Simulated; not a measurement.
## ZrReF: convergence with k mesh

Input of the first run (k mesh 3 × 3 × 2); the others differ in this setting and in those tied to it:

The input input.yaml:

```yaml
crystal:
  lattice:
    - [2.8274673, 0.0, 0.0]
    - [0.0, 2.8274673, 0.0]
    - [0.0, 0.0, 6.88035223]
  atoms:
    - { symbol: Zr, position: [0.5, 0.5, 0.80600675] }
    - { symbol: Re, position: [0.0, 0.0, 0.62983997] }
    - { symbol: F, position: [0.5, 0.5, 0.51822835] }
hamiltonian:
  xc: lda
  pseudopotentials: { kind: paw_fr }
magnetization:
  noncollinear: true
  spin_orbit: true
kpoints:
  mp_grid: { grid: [3, 3, 2] }
scf:
  occupations: { method: methfessel_paxton, width: 0.05 }
output:
  forces: true
  stress: true
  eigenvalues: true
```

Potentials or basis: built-in PAW.

Command:

```sh
$ dft run input.yaml --threads 2 --pin off --max-ram 5632MiB --backend cpu --events-out ev --progress --plain --runs-dir out
```

The cell was built by a generator and needn't be a form met in nature.

Hardware: 2 threads of AMD EPYC 7571, with other jobs on the host.

**Question.** The values tried are 3 × 3 × 2, 4 × 4 × 2, 5 × 5 × 2, 5 × 5 × 3, 7 × 7 × 3, 8 × 8 × 4, 11 × 11 × 5, 13 × 13 × 6, 15 × 15 × 7, loosest first. From which on does the pressure stay within 0.1 GPa of the tightest run that finished?

**Answer.** From 13 × 13 × 6 on.

| k mesh | energy less the tightest run, at zero smearing (meV/atom) | pressure (GPa) | largest force (eV/Å) | SCF cycles | CPU time (s) | peak memory (GiB) |
| --- | --- | --- | --- | --- | --- | --- |
| 3 × 3 × 2 | 134.88 | 79.79 | 13.651 | 14 | 17 | 0.51 |
| 4 × 4 × 2 | 28.98 | 82.29 | 11.573 | 18 | 31 | 0.55 |
| 5 × 5 × 2 | 9.00 | 78.78 | 11.770 | 15 | 31 | 0.55 |
| 5 × 5 × 3 | 10.02 | 78.85 | 11.748 | 16 | 32 | 0.55 |
| 7 × 7 × 3 | -2.84 | 79.15 | 12.313 | 13 | 37 | 0.57 |
| 8 × 8 × 4 | 5.32 | 79.18 | 12.312 | 15 | 110 | 0.65 |
| 11 × 11 × 5 | -0.71 | 78.89 | 12.179 | 13 | 130 | 0.69 |
| 13 × 13 × 6 | 0.51 | 79.08 | 12.006 | 13 | 210 | 0.82 |
| 15 × 15 × 7 | 0.00 | 79.06 | 12.042 | 13 | 260 | 0.91 |

Against the tightest run, the energy stays within 1 meV/atom from 11 × 11 × 5 on. Not settled before the last step: the largest force (to 0.005 eV/Å). Meshes of other sizes hit other points, so gaps and Fermi surfaces needn't settle smoothly. The tightest run that finished is the yardstick and may itself not be fully converged.

Caveat, for the tightest run too: the pressure on the cell as given is tens of GPa; the pressure holds a Pulay correction of +0.4 GPa for the finite cutoff; the PAW data sets come from PBE, with cores solved anew for the run's functional, which leaves a small shift of forces and pressure; forces of over 1 eV/Å show positions far from the minimum, so gaps and moduli don't describe the material at rest.
